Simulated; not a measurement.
# KClO2: the cost of one run

Program: an electronic-structure code. Level of theory: DFT, levels as named, plane waves, PAW. These are calculated values, not measurements.

## 1. Starting point

Symmetry: Cmcm, No. 63, orthorhombic system. The conventional cell has a = 6.145 Å, b = 6.380 Å, c = 7.375 Å, α = 90.00°, β = 90.00°, γ = 90.00°. Around K (site symmetry 2/m) lie 8 O at 2.81 to 3.05 Å. Around Cl (site symmetry m2m) lie 2 O at 1.57 Å. Around O (site symmetry m) lie 1 Cl at 1.57 Å.

Coordinates:

```cif
data_structure
_symmetry_space_group_name_H-M 'P 1'
_symmetry_Int_Tables_number 1
_cell_length_a 4.4288
_cell_length_b 4.4288
_cell_length_c 7.3755
_cell_angle_alpha 90.000
_cell_angle_beta 90.000
_cell_angle_gamma 92.152
_cell_volume 144.56
loop_
_atom_site_label
_atom_site_type_symbol
_atom_site_fract_x
_atom_site_fract_y
_atom_site_fract_z
_atom_site_occupancy
K1 K 0.00000 0.00000 0.00000 1
K2 K 0.00000 0.00000 0.50000 1
Cl1 Cl 0.53139 0.46861 0.25000 1
Cl2 Cl 0.46861 0.53139 0.75000 1
O1 O 0.46900 0.11840 0.25000 1
O2 O 0.53100 0.88160 0.75000 1
O3 O 0.11840 0.46900 0.75000 1
O4 O 0.88160 0.53100 0.25000 1
```

## 2. Relaxation with PBE

input.yaml

```yaml
crystal:
  lattice:
    - [3.0723, -3.1899, 0.0]
    - [3.0723, 3.1899, 0.0]
    - [0.0, 0.0, 7.3755]
  atoms:
    - { symbol: K, position: [0.0, 0.0, 0.0] }
    - { symbol: K, position: [0.0, 0.0, 0.5] }
    - { symbol: Cl, position: [0.53139, 0.46861, 0.25] }
    - { symbol: Cl, position: [0.46861, 0.53139, 0.75] }
    - { symbol: O, position: [0.469, 0.1184, 0.25] }
    - { symbol: O, position: [0.531, 0.8816, 0.75] }
    - { symbol: O, position: [0.1184, 0.469, 0.75] }
    - { symbol: O, position: [0.8816, 0.531, 0.25] }
  symmetry: { tolerance: 0.0003 }
hamiltonian:
  xc: pbe
  pseudopotentials: { kind: paw, paw: { folder: soft_1 } }
basis:
  ecutwfc: 420
magnetization:
  spin_polarized: false
scf:
  occupations: { method: fermi_dirac, width: 0.02 }
kpoints:
  mp_grid: { grid: [6, 6, 4], shift: [0, 0, 0] }
output:
  forces: true
  stress: true
  eigenvalues: true
relax:
  max_steps: 60
  cell: {}
```

Started as:

```bash
dft run input.yaml --threads 2 --pin off --max-ram 5632MiB --backend cpu --events-out ev --progress --plain --runs-dir out
```

What time and memory should one allow on 2 threads of Intel Xeon Platinum 8375C at 2.90GHz (Ice Lake), shared host?

About 48 s, with a peak of 0.57 GiB.
